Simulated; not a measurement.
# BaCd2As2: a trial structure relaxed, part 2 of 3

Aim: relax BaCd2As2 from this start, NaSn2As2 type (R-3m, No. 166), and see where it ends.

DFT PBE, scalar-relativistic, plane waves, PAW.

**3. Coarse relaxation**

Changes to input.yaml since step 2:

```diff
@@ -24 +24,6 @@
   eigenvalues: true
+relax:
+  adjacent_minimum: "off"
+  f_tol: 0.04
+  max_steps: 70
+  cell: { stress_tol: 0.4 }
```

Run with:

```sh
$ dft run input.yaml --threads 1 --pin off --max-ram 2560MiB --backend cpu --events-out ev --progress --plain --runs-dir out
```

The log of the run:

```text
Warning: RAYON_NUM_THREADS=1 ignored (pool sized by the plan → 1); use --threads N
basis.fft_grid_basis auto: the FFT boxes are laid along the combinations [[1, 0, -1], [0, 1, -1], [0, 0, 1]] of the cell's own vectors, 4.186, 4.186 and 9.906 Å long. The dense box has 30×30×72 points. Along the cell's own vectors, as sized, it would have 72×72×72, 5.76 times as many. Of the 12 symmetry operations that the crystal satisfies within crystal.symmetry.tolerance (time reversal apart; of a slab, those that keep its plane) the dense box along the cell's own vectors carries 12, and the one as laid loses 8 of those. basis.fft_grid_basis: typed keeps the cell's own vectors: state it where this run's energies or levels are differenced outside the engine with another run's, or held beside a run that keeps those vectors.
Engine: dft, aarch64-unknown-linux-gnu
Pseudopotentials: kind: paw
Pseudopotential: Ba, paw, valence charge 10, recommended cutoff 420 eV (normal), Ba.paw
Pseudopotential: Cd, paw, valence charge 20, recommended cutoff 420 eV (normal), Cd.paw
Pseudopotential: As, paw, valence charge 15, recommended cutoff 420 eV (normal), As.paw
Functional definition: PBE
  parameter kappa = 0.804
  parameter beta = 0.06672455060314922
  exchange = pbe_x(kappa = kappa, mu = beta*pi^2/3)
  correlation = pbe_c(beta = beta)
Crystal: 5 atoms, lattice volume = 145.791 Å³
Basis set: ecut = 420 eV, 2811 PW (Γ), FFT grids on a1−a3, a2−a3, a3, exchange–correlation on 60×60×144 points (8 copies of the dense FFT grid, shifted against one another)
Bands: 48, of which v1, the nominal top of the filled ones, is band 40 counted from 1 (39 counted from 0)
Symmetry: 12 space group operations
Space group: R-3m (ITA 166), of the structure as read, at distance tolerance 5.3e-5 Å
k-points: 32 of 216
Non-local potential: Ba, projectors of the file, l = 0: 3, l = 1: 2, l = 2: 2, l = 3: 2
Non-local potential: Cd, projectors of the file, l = 0: 3, l = 1: 2, l = 2: 2, l = 3: 1
Non-local potential: As, projectors of the file, l = 0: 2, l = 1: 2, l = 2: 3, l = 3: 1
PAW form: soft (Blöchl's): semilocal exchange-correlation on the pseudo side does not see the compensation charge
PAW one-centre angular grid: Ba, 194 points (default); XC on 64 Gauss nodes
PAW one-centre angular grid: Cd, 590 points (default); XC on 64 Gauss nodes
PAW one-centre angular grid: As, 590 points (default); XC on 64 Gauss nodes
Initial density: superposition of atomic densities (neutral atoms: chi_scale 0, normalization atom), corrected by the library's trained network
Initial wavefunctions: pseudopotential atomic-orbital guess
Functional: x = pbe(κ = 0.804, μ = 0.2195149727645171), c = pbe(β = 0.06672455060314922)
SCF iter   1: F=—  HF=-32171.919512 eV  |F-HF|=—  |Δ(HF+E_count)|=         —  Δρ=2.55e-3  dr2=6.86e-2  ethr=1.77e-3  ⟨swp⟩=8.9  Hψ=6666  notcnv=0  defer=12
preconditioner: auto → LDOS  [metal: Δε(μ)=0.079 eV  Ē_g=10.500 eV  σ=0.100 eV  W_gap=0.42  n_scr=42 (ndim 8)  ℏωp=19.9 eV  f_vac=0.014  D(μ)=2.81/eV (n_scr^D=16)  β→1.0]
SCF iter   2: F=—  HF=-32171.912764 eV  |F-HF|=—  |Δ(HF+E_count)|=   6.75e-3  Δρ=1.99e-3  dr2=1.40e-2  ethr=8.57e-5  ⟨swp⟩=2.2  Hψ=3311  notcnv=0  defer=60
SCF iter   3: F=—  HF=-32171.909916 eV  |F-HF|=—  |Δ(HF+E_count)|=   2.85e-3  Δρ=4.70e-4  dr2=1.22e-3  ethr=1.74e-5  ⟨swp⟩=2.0  Hψ=2431  notcnv=0  defer=60
SCF iter   4: F=—  HF=-32171.909772 eV  |F-HF|=—  |Δ(HF+E_count)|=   1.44e-4  Δρ=1.27e-4  dr2=1.30e-4  ethr=1.52e-6  ⟨swp⟩=2.0  Hψ=2508  notcnv=0  defer=60
SCF iter   5: F=—  HF=-32171.909773 eV  |F-HF|=—  |Δ(HF+E_count)|=   8.64e-7  Δρ=8.94e-5  dr2=1.90e-5  ethr=1.62e-7  ⟨swp⟩=2.0  Hψ=2483  notcnv=0  defer=60
SCF iter   6: F=—  HF=-32171.909761 eV  |F-HF|=—  |Δ(HF+E_count)|=   1.20e-5  Δρ=2.53e-5  dr2=1.85e-6  ethr=2.38e-8  ⟨swp⟩=2.0  Hψ=2749  notcnv=0  defer=55
SCF iter   7: F=—  HF=-32171.909761 eV  |F-HF|=—  |Δ(HF+E_count)|=   2.68e-7  Δρ=7.98e-6  dr2=1.04e-7  ethr=2.31e-9  ⟨swp⟩=2.1  Hψ=2747  notcnv=0  defer=55
SCF iter   8: F=-32171.909761 eV  HF=-32171.909761 eV  |F-HF|=2.31e-9  |Δ(HF+E_count)|=   1.56e-8  Δρ=2.08e-6  dr2=7.29e-9  ethr=1.25e-10  ⟨swp⟩=11.4  Hψ=7240  notcnv=0
SCF 1 converged in 8 iterations: F = -32171.909761 eV  dr2 = 7.29e-9
relax step   1: F+E_penalty+E_count = -32171.90976123 eV  Δ(F+E_penalty+E_count) = +0.000e0 eV  max|allowed force component| = 1.091e0 eV/Å  Δτ_max = 0.0000 Å  P = +0.399 GPa  Ω = 145.791 Å³  (8 SCF iters, dr2 threshold 1.00e-7 eV, accepted)
Crystal: 5 atoms, lattice volume = 148.703 Å³
Basis set: ecut = 420 eV, 2923 PW (Γ), FFT grids on a1−a3, a2−a3, a3, exchange–correlation on 60×60×144 points (8 copies of the dense FFT grid, shifted against one another)
Initial density: handed on by an earlier stage of this run
Initial wavefunctions: those handed on with the density
iter 1 solved again at ethr=3.64e-4 eV; its pass at ethr=3.10e-3 eV (dr2=2.91e-1 eV) is discarded
SCF iter   1: F=—  HF=-32172.743817 eV  |F-HF|=—  |Δ(HF+E_count)|=         —  Δρ=1.05e-2  dr2=2.92e-1  ethr=3.64e-4  ⟨swp⟩=2.1  Hψ=9474  notcnv=0
preconditioner: auto → LDOS  [metal: Δε(μ)=0.080 eV  Ē_g=10.551 eV  σ=0.100 eV  W_gap=0.39  n_scr=36 (ndim 8)  ℏωp=19.7 eV  f_vac=0.017  D(μ)=0.97/eV (n_scr^D=2)  β→1.0]
SCF iter   2: F=—  HF=-32172.744471 eV  |F-HF|=—  |Δ(HF+E_count)|=   6.54e-4  Δρ=7.59e-3  dr2=3.52e-1  ethr=3.64e-4  ⟨swp⟩=3.8  Hψ=3240  notcnv=0
preconditioner: auto → Resta (q_TF=auto, 2.460 Å⁻¹)  ε∞=4.5  [insulator: Δε(μ)=0.261 eV  Ē_g=10.581 eV  σ=0.100 eV  W_gap=0.93  n_scr=36 (ndim 8)  ℏωp=19.7 eV  f_vac=0.021  D(μ)=0.32/eV (n_scr^D=0)  ε∞_Penn≈4.5  β→0.5]
SCF iter   3: F=—  HF=-32172.678546 eV  |F-HF|=—  |Δ(HF+E_count)|=   6.59e-2  Δρ=1.88e-3  dr2=4.46e-3  ethr=3.64e-4  ⟨swp⟩=3.1  Hψ=3192  notcnv=0  defer=65
SCF iter   4: F=—  HF=-32172.678401 eV  |F-HF|=—  |Δ(HF+E_count)|=   1.45e-4  Δρ=5.30e-4  dr2=4.48e-4  ethr=5.57e-6  ⟨swp⟩=2.9  Hψ=3075  notcnv=0  defer=65
SCF iter   5: F=—  HF=-32172.678497 eV  |F-HF|=—  |Δ(HF+E_count)|=   9.62e-5  Δρ=1.67e-4  dr2=4.85e-5  ethr=5.60e-7  ⟨swp⟩=2.0  Hψ=2694  notcnv=0  defer=65
SCF iter   6: F=—  HF=-32172.678522 eV  |F-HF|=—  |Δ(HF+E_count)|=   2.49e-5  Δρ=8.23e-5  dr2=9.63e-6  ethr=6.07e-8  ⟨swp⟩=2.2  Hψ=2756  notcnv=0  defer=65
SCF iter   7: F=—  HF=-32172.678521 eV  |F-HF|=—  |Δ(HF+E_count)|=   5.52e-7  Δρ=3.43e-5  dr2=1.43e-6  ethr=1.20e-8  ⟨swp⟩=3.0  Hψ=2920  notcnv=0  defer=65
SCF iter   8: F=-32172.678522 eV  HF=-32172.678522 eV  |F-HF|=1.35e-7  |Δ(HF+E_count)|=   2.43e-7  Δρ=6.10e-6  dr2=9.64e-8  ethr=6.25e-10  ⟨swp⟩=13.4  Hψ=9573  notcnv=0
SCF 2 converged in 8 iterations: F = -32172.678522 eV  dr2 = 9.64e-8
relax step   2: F+E_penalty+E_count = -32172.67852153 eV  Δ(F+E_penalty+E_count) = -7.688e-1 eV  max|allowed force component| = 5.998e-1 eV/Å  Δτ_max = 0.1727 Å  P = -0.154 GPa  Ω = 148.703 Å³  energy of the carried Pulay correction = -5.299e-4 eV  (8 SCF iters, dr2 threshold 5.00e-7 eV, accepted)
Crystal: 5 atoms, lattice volume = 149.043 Å³
Basis set: ecut = 420 eV, 2921 PW (Γ), FFT grids on a1−a3, a2−a3, a3, exchange–correlation on 60×60×144 points (8 copies of the dense FFT grid, shifted against one another)
iter 1 solved again at ethr=2.25e-4 eV; its pass at ethr=3.10e-3 eV (dr2=1.80e-1 eV) is discarded
SCF iter   1: F=—  HF=-32173.099371 eV  |F-HF|=—  |Δ(HF+E_count)|=         —  Δρ=7.05e-3  dr2=1.79e-1  ethr=2.25e-4  ⟨swp⟩=2.8  Hψ=10375  notcnv=0
preconditioner: auto → Resta (q_TF=auto, 2.460 Å⁻¹)  ε∞=4.5  [insulator: Δε(μ)=0.185 eV  Ē_g=10.611 eV  σ=0.100 eV  W_gap=0.79  n_scr=36 (ndim 8)  ℏωp=19.7 eV  f_vac=0.020  D(μ)=0.28/eV (n_scr^D=0)  ε∞_Penn≈4.5]
SCF iter   2: F=—  HF=-32173.064773 eV  |F-HF|=—  |Δ(HF+E_count)|=   3.46e-2  Δρ=3.45e-3  dr2=1.72e-2  ethr=2.24e-4  ⟨swp⟩=3.1  Hψ=2168  notcnv=0
SCF iter   3: F=—  HF=-32173.066180 eV  |F-HF|=—  |Δ(HF+E_count)|=   1.41e-3  Δρ=1.29e-3  dr2=4.11e-3  ethr=2.15e-5  ⟨swp⟩=2.2  Hψ=2874  notcnv=0
SCF iter   4: F=—  HF=-32173.065963 eV  |F-HF|=—  |Δ(HF+E_count)|=   2.18e-4  Δρ=5.42e-4  dr2=4.77e-4  ethr=5.14e-6  ⟨swp⟩=2.4  Hψ=2835  notcnv=0
SCF iter   5: F=—  HF=-32173.066039 eV  |F-HF|=—  |Δ(HF+E_count)|=   7.59e-5  Δρ=2.31e-4  dr2=1.23e-4  ethr=5.96e-7  ⟨swp⟩=2.1  Hψ=2781  notcnv=0
SCF iter   6: F=—  HF=-32173.066040 eV  |F-HF|=—  |Δ(HF+E_count)|=   1.10e-6  Δρ=7.50e-5  dr2=1.10e-5  ethr=1.54e-7  ⟨swp⟩=2.0  Hψ=2773  notcnv=0
SCF iter   7: F=—  HF=-32173.066038 eV  |F-HF|=—  |Δ(HF+E_count)|=   1.84e-6  Δρ=2.39e-5  dr2=1.13e-6  ethr=1.37e-8  ⟨swp⟩=3.0  Hψ=3154  notcnv=0
SCF iter   8: F=-32173.066038 eV  HF=-32173.066038 eV  |F-HF|=2.37e-8  |Δ(HF+E_count)|=   6.11e-8  Δρ=6.32e-6  dr2=8.05e-8  ethr=6.25e-10  ⟨swp⟩=9.9  Hψ=9883  notcnv=0
SCF 3 converged in 8 iterations: F = -32173.066038 eV  dr2 = 8.05e-8
relax step   3: F+E_penalty+E_count = -32173.06603782 eV  Δ(F+E_penalty+E_count) = -3.875e-1 eV  max|allowed force component| = 2.010e-1 eV/Å  Δτ_max = 0.1581 Å  P = +0.019 GPa  Ω = 149.043 Å³  energy of the carried Pulay correction = -5.911e-4 eV  (8 SCF iters, dr2 threshold 5.00e-7 eV, accepted)
Crystal: 5 atoms, lattice volume = 151.986 Å³
Basis set: ecut = 420 eV, 2981 PW (Γ), FFT grids on a1−a3, a2−a3, a3, exchange–correlation on 60×60×144 points (8 copies of the dense FFT grid, shifted against one another)
iter 1 solved again at ethr=2.83e-5 eV; its pass at ethr=3.10e-3 eV (dr2=2.27e-2 eV) is discarded
SCF iter   1: F=—  HF=-32173.113815 eV  |F-HF|=—  |Δ(HF+E_count)|=         —  Δρ=4.09e-3  dr2=2.27e-2  ethr=2.83e-5  ⟨swp⟩=4.2  Hψ=10658  notcnv=0
preconditioner: auto → Resta (q_TF=auto, 2.452 Å⁻¹)  ε∞=4.4  [insulator: Δε(μ)=0.151 eV  Ē_g=10.658 eV  σ=0.100 eV  W_gap=0.70  n_scr=36 (ndim 8)  ℏωp=19.5 eV  f_vac=0.033  D(μ)=0.30/eV (n_scr^D=0)  ε∞_Penn≈4.4]
SCF iter   2: F=—  HF=-32173.110787 eV  |F-HF|=—  |Δ(HF+E_count)|=   3.03e-3  Δρ=2.04e-3  dr2=4.41e-3  ethr=2.83e-5  ⟨swp⟩=2.7  Hψ=2432  notcnv=0
SCF iter   3: F=—  HF=-32173.110940 eV  |F-HF|=—  |Δ(HF+E_count)|=   1.53e-4  Δρ=5.11e-4  dr2=5.88e-4  ethr=5.51e-6  ⟨swp⟩=2.0  Hψ=2766  notcnv=0
SCF iter   4: F=—  HF=-32173.111011 eV  |F-HF|=—  |Δ(HF+E_count)|=   7.08e-5  Δρ=1.41e-4  dr2=3.50e-5  ethr=7.35e-7  ⟨swp⟩=2.1  Hψ=2821  notcnv=0
SCF iter   5: F=—  HF=-32173.111023 eV  |F-HF|=—  |Δ(HF+E_count)|=   1.28e-5  Δρ=6.35e-5  dr2=7.64e-6  ethr=4.38e-8  ⟨swp⟩=3.0  Hψ=3400  notcnv=0
SCF iter   6: F=—  HF=-32173.111023 eV  |F-HF|=—  |Δ(HF+E_count)|=   6.58e-7  Δρ=3.11e-5  dr2=1.65e-6  ethr=9.54e-9  ⟨swp⟩=2.0  Hψ=2763  notcnv=0
SCF iter   7: F=-32173.111024 eV  HF=-32173.111024 eV  |F-HF|=1.46e-8  |Δ(HF+E_count)|=   1.49e-6  Δρ=1.01e-5  dr2=1.79e-7  ethr=6.25e-10  ⟨swp⟩=10.8  Hψ=10098  notcnv=0
SCF 4 converged in 7 iterations: F = -32173.111024 eV  dr2 = 1.79e-7
relax step   4: F+E_penalty+E_count = -32173.11102429 eV  Δ(F+E_penalty+E_count) = -4.499e-2 eV  max|allowed force component| = 1.112e-2 eV/Å  Δτ_max = 0.1686 Å  P = -0.339 GPa  Ω = 151.986 Å³  energy of the carried Pulay correction = -1.115e-3 eV  (7 SCF iters, dr2 threshold 5.00e-7 eV, accepted)
Crystal: 5 atoms, lattice volume = 150.546 Å³
Basis set: ecut = 420 eV, 2945 PW (Γ), FFT grids on a1−a3, a2−a3, a3, exchange–correlation on 60×60×144 points (8 copies of the dense FFT grid, shifted against one another)
iter 1 solved again at ethr=3.19e-6 eV; its pass at ethr=3.10e-3 eV (dr2=2.55e-3 eV) is discarded
SCF iter   1: F=—  HF=-32173.113820 eV  |F-HF|=—  |Δ(HF+E_count)|=         —  Δρ=6.07e-4  dr2=2.39e-3  ethr=3.19e-6  ⟨swp⟩=4.9  Hψ=9634  notcnv=0
preconditioner: auto → Resta (q_TF=auto, 2.455 Å⁻¹)  ε∞=4.4  [insulator: Δε(μ)=0.197 eV  Ē_g=10.700 eV  σ=0.100 eV  W_gap=0.79  n_scr=36 (ndim 8)  ℏωp=19.6 eV  f_vac=0.028  D(μ)=0.26/eV (n_scr^D=0)  ε∞_Penn≈4.4]
SCF iter   2: F=—  HF=-32173.113392 eV  |F-HF|=—  |Δ(HF+E_count)|=   4.28e-4  Δρ=2.74e-4  dr2=1.91e-4  ethr=2.98e-6  ⟨swp⟩=2.0  Hψ=1748  notcnv=0
SCF iter   3: F=—  HF=-32173.113405 eV  |F-HF|=—  |Δ(HF+E_count)|=   1.32e-5  Δρ=1.22e-4  dr2=2.73e-5  ethr=2.39e-7  ⟨swp⟩=2.0  Hψ=2784  notcnv=0
SCF iter   4: F=—  HF=-32173.113411 eV  |F-HF|=—  |Δ(HF+E_count)|=   5.63e-6  Δρ=9.63e-5  dr2=1.62e-5  ethr=3.41e-8  ⟨swp⟩=3.0  Hψ=3009  notcnv=0
SCF iter   5: F=—  HF=-32173.113407 eV  |F-HF|=—  |Δ(HF+E_count)|=   3.25e-6  Δρ=3.41e-5  dr2=3.26e-6  ethr=2.02e-8  ⟨swp⟩=2.3  Hψ=2705  notcnv=0
SCF iter   6: F=-32173.113407 eV  HF=-32173.113407 eV  |F-HF|=6.23e-8  |Δ(HF+E_count)|=   3.10e-7  Δρ=1.06e-5  dr2=1.39e-7  ethr=6.25e-10  ⟨swp⟩=8.2  Hψ=10492  notcnv=0
SCF 5 converged in 6 iterations: F = -32173.113407 eV  dr2 = 1.39e-7
relax step   5: F+E_penalty+E_count = -32173.11340697 eV  Δ(F+E_penalty+E_count) = -2.383e-3 eV  max|allowed force component| = 1.243e-2 eV/Å  Δτ_max = 0.0081 Å  P = +0.108 GPa  Ω = 150.546 Å³  energy of the carried Pulay correction = -8.598e-4 eV  (6 SCF iters, dr2 threshold 5.00e-7 eV, accepted)
Basis set: ecut = 420 eV, 2945 PW (Γ), FFT grids on a1−a3, a2−a3, a3, exchange–correlation on 64×64×120 points (8 copies of the dense FFT grid, shifted against one another)
Initial wavefunctions: pseudopotential atomic-orbital guess (no wavefunctions were taken with the density)
iter 1 solved again at ethr=1.54e-6 eV; its pass at ethr=3.10e-3 eV (dr2=1.23e-3 eV) is discarded
SCF iter   1: F=—  HF=-32173.115474 eV  |F-HF|=—  |Δ(HF+E_count)|=         —  Δρ=1.67e-4  dr2=5.09e-6  ethr=1.54e-6  ⟨swp⟩=3.7  Hψ=9592  notcnv=0
eigensolver tolerance schedule: the retry pair's looser diagonalisation over-reported the residual by 241.06 of it (diagonalisation noise at 0.14 of the residual, at the tolerance the schedule requests for it); recorded, not acted on — ethr = c·dr2/N_el stays at c = 1.0e-1
preconditioner: auto → Resta (q_TF=auto, 2.455 Å⁻¹)  ε∞=4.4  [insulator: Δε(μ)=0.194 eV  Ē_g=10.709 eV  σ=0.100 eV  W_gap=0.79  n_scr=36 (ndim 8)  ℏωp=19.6 eV  f_vac=0.026  D(μ)=0.26/eV (n_scr^D=0)  ε∞_Penn≈4.4]
SCF iter   2: F=—  HF=-32173.115527 eV  |F-HF|=—  |Δ(HF+E_count)|=   5.33e-5  Δρ=8.62e-5  dr2=1.35e-6  ethr=6.37e-9  ⟨swp⟩=2.9  Hψ=2862  notcnv=0
SCF iter   3: F=—  HF=-32173.115542 eV  |F-HF|=—  |Δ(HF+E_count)|=   1.50e-5  Δρ=4.53e-6  dr2=3.61e-8  ethr=1.69e-9  ⟨swp⟩=2.0  Hψ=2801  notcnv=0
SCF iter   4: F=—  HF=-32173.115542 eV  |F-HF|=—  |Δ(HF+E_count)|=   7.09e-9  Δρ=1.88e-6  dr2=5.08e-9  ethr=4.00e-12  ⟨swp⟩=8.1  Hψ=7937  notcnv=0
SCF iter   5: F=-32173.115542 eV  HF=-32173.115542 eV  |F-HF|=5.09e-10  |Δ(HF+E_count)|=   4.74e-9  Δρ=5.98e-7  dr2=7.64e-10  ethr=4.00e-12  ⟨swp⟩=4.0  Hψ=5529  notcnv=0
SCF 6 converged in 5 iterations: F = -32173.115542 eV  dr2 = 7.64e-10
relax step   6: F+E_penalty+E_count = -32173.11554189 eV  Δ(F+E_penalty+E_count) = -2.135e-3 eV  max|allowed force component| = 1.255e-2 eV/Å  Δτ_max = 0.0000 Å  P = +0.126 GPa  Ω = 150.546 Å³  stress off target by 1.49e-1 GPa  SCF on the basis re-selected at this cell (its energy is not comparable with the rows above)  (5 SCF iters)
basis re-selected at this cell: Δ(F+E_penalty+E_count) = -2.135e-3 eV, ΔP = +0.018 GPa vs the last step (what re-selecting the basis moved, of the pressure what is left beyond the Pulay correction that the steps carried, after the strain that the cell walked since its last selection, with what the two solves' SCF thresholds leave and, on support functions, any second-order correction that the steps lacked; it is no measure of the basis error at this ecutwfc). The dense FFT grid was sized anew with the basis: this SCF ran on 32×32×60 points, the steps before it on 30×30×72, so part of this shift can come from that change (see relax.cell in the input reference). This SCF's stress stands 1.49e-1 GPa from its target on what of the cell is left free (relax.cell.stress_tol is 4.00e-1 GPa) and its largest allowed force component is 1.26e-2 eV/Å (relax.f_tol is 4.00e-2 eV/Å): within both
SCF converged after 5 iterations
Free energy (F): -32173.115542 eV
Harris-Foulkes:  -32173.115542 eV  (|F-HF|=5.09e-10)
Internal energy: -32173.114246 eV  (E = F + TS)
E sigma→0 (E₀):  -32173.114894 eV
Entropy (-TS):   -0.001296 eV (-0.259 meV/atom)
Fermi energy:    8.703248 eV
--- Per-component energies (eV) ---
  E_band       = -1533.657154
  E_kinetic    = 1383.761613
  E_local      = -12272.297033  (includes V_loc(G=0)·N_el)
  E_nonlocal   = -1218.857408
  E_hartree    = 5980.994662
  E_xc         = -679.998345
  E_vxc        = -737.393314  (∫ρ·V_xc dr)
  E_paw        = -17061.873766  (= ΣΔE_a)
  E_vpaw       = -650.859082  (= ΣTr[D̂ρ^β])
  E_aug_tail   = 0.000041  (compensation charges beyond the density's cutoff)
  E_ewald      = -8304.844012
  E_smearing   = -0.001296  (= −TS)
  E_closure    = 0.000000  (closes the sum)
  Σ components = -32173.115542   (vs F -32173.115542, Δ=0.00e0)
--- Forces (eV/Å), atoms counted from 1 ---
  atom   1  Ba     0.00000000     0.00000000    -0.00000000
  atom   2  Cd    -0.00000000     0.00000000    -0.00990538
  atom   3  Cd     0.00000000    -0.00000000     0.00990538
  atom   4  As    -0.00000000     0.00000000    -0.01255476
  atom   5  As     0.00000000    -0.00000000     0.01255476
  max |Σ_I F_I| component: 1.73e-18 eV/Å
--- Stress (GPa, compression-positive) ---
        0.149375       0.000000      -0.000000
        0.000000       0.149375       0.000000
       -0.000000       0.000000       0.079917
  P = ⅓ Tr σ = 0.1262 GPa (1.262 kbar)
--- Band table (eV; the first three rows and the last of 32) ---
  k-point 0: bands = ["-93.8005", "-93.8005", "-54.9251", "-54.9247", "-54.8237", "-54.8237", "-54.8236", "-54.8236", "-25.9484", "-25.9484", "-25.9484", "-25.9484", "-25.9049", "-25.9049", "-25.9049", "-25.9049", "-25.8909", "-25.8907", "-18.8894", "-4.4776", "-3.9831", "-3.9831", "-1.9103", "-1.3359", "0.1122", "0.1122", "0.1588", "0.1588", "0.3148", "0.3148", "0.3272", "0.3272", "0.3733", "0.5305", "5.3519", "7.9391", "8.0869", "8.0869", "8.5387", "8.5615", "8.5615", "10.1359", "10.6878", "11.4809", "11.4809", "12.6492", "12.6492", "13.1218"]
  k-point 1: bands = ["-93.8005", "-93.8005", "-54.9250", "-54.9247", "-54.8237", "-54.8237", "-54.8236", "-54.8236", "-25.9484", "-25.9484", "-25.9483", "-25.9483", "-25.9049", "-25.9049", "-25.9049", "-25.9049", "-25.8909", "-25.8907", "-18.8824", "-4.4176", "-4.1290", "-4.0069", "-1.7542", "-1.3769", "0.1244", "0.1368", "0.1878", "0.1909", "0.2867", "0.3050", "0.3269", "0.3433", "0.4367", "0.6172", "5.5728", "6.6261", "6.8543", "7.9057", "8.1320", "8.4168", "9.7422", "10.5379", "11.2452", "11.5406", "12.1242", "12.2444", "12.7390", "12.9908"]
  k-point 2: bands = ["-93.8005", "-93.8005", "-54.9250", "-54.9247", "-54.8238", "-54.8237", "-54.8237", "-54.8236", "-25.9485", "-25.9485", "-25.9483", "-25.9482", "-25.9050", "-25.9049", "-25.9049", "-25.9049", "-25.8908", "-25.8906", "-18.8684", "-4.3952", "-4.2750", "-4.0538", "-1.5390", "-1.4300", "0.1709", "0.1793", "0.2371", "0.2431", "0.2653", "0.3217", "0.3230", "0.3614", "0.6636", "0.8119", "4.7824", "5.5190", "6.7361", "7.2711", "7.8345", "7.9443", "9.9275", "10.5413", "10.6251", "12.3113", "12.4573", "13.0023", "13.2365", "13.5988"]
  k-point 31: bands = ["-93.8005", "-93.8005", "-54.9251", "-54.9247", "-54.8237", "-54.8237", "-54.8236", "-54.8236", "-25.9484", "-25.9484", "-25.9484", "-25.9484", "-25.9049", "-25.9049", "-25.9048", "-25.9048", "-25.8909", "-25.8907", "-18.8894", "-4.4850", "-3.9830", "-3.9830", "-1.7881", "-1.4489", "0.1161", "0.1161", "0.1525", "0.1525", "0.3190", "0.3190", "0.3251", "0.3251", "0.3959", "0.4675", "5.8444", "6.8399", "8.0377", "8.0377", "8.6384", "8.6384", "9.4009", "9.7802", "11.5372", "11.6388", "11.6388", "11.6726", "12.5871", "12.5871"]
--- Relaxed structure (5 steps of the walk, 5 accepted, 1 SCFs on fresh bases) ---
  F+E_penalty+E_count = -32173.11554189 eV   max|allowed force component| = 1.255e-2 eV/Å   (the final SCF, on the basis selected at the relaxed cell)
  cell:  # Å, volume = 150.5455 Å³
    - [2.257352646702967, 1.303283158200281, 8.528613373298157]
    - [-2.257352646702967, 1.303283158200281, 8.528613373298157]
    - [-1.1995158558776966e-17, -2.606566316489338, 8.528613373284593]
  atoms:
    - { symbol: Ba, position: [6.018999214409628e-20, 6.018999214409603e-20, 6.018999213638336e-20] }
    - { symbol: Cd, position: [0.22431421301869758, 0.22431421301869758, 0.2243142130186976] }
    - { symbol: Cd, position: [0.7756857869813022, 0.7756857869813022, 0.7756857869813022] }
    - { symbol: As, position: [0.41646571556684886, 0.41646571556684886, 0.41646571556684886] }
    - { symbol: As, position: [0.5835342844331508, 0.5835342844331509, 0.5835342844331509] }
```

Wall time 3.5 min (1 thread of Arm Neoverse N1, shared host); peak memory 0.58 GiB.

Step by step:

```csv
step,E - E(step 1) (eV/cell),largest force component (eV/Å),pressure (GPa),volume (Å³)
1,0.0000,1.0906,0.40,145.79
2,-0.7688,0.5998,-0.15,148.70
3,-1.1563,0.2010,0.02,149.04
4,-1.2013,0.0111,-0.34,151.99
5,-1.2036,0.0124,0.11,150.55
6,-1.2058,0.0126,0.13,150.55
```

Step 1 is the start. Step 6 repeats the geometry before it on a plane-wave basis chosen anew for that cell, so its energy need not be comparable with the rows above.

Lengths and angles in the start's conventional setting:

|  | before | after | change |
| --- | --- | --- | --- |
| a (Å) | 4.186 | 4.515 | +7.9 % |
| b (Å) | 4.186 | 4.515 | +7.9 % |
| c (Å) | 28.821 | 25.586 | -11.2 % |
| volume (Å³/atom) | 29.16 | 30.11 | +3.3 % |
| shortest distance (Å) | 2.799 | 2.689 | -3.9 % |
| space group (0.01 Å) | R-3m | R-3m | same |

Forces and stress were held to the start's 12 operations: a distortion of lower symmetry was not tested.

(Part 2 of 3 ends here.)
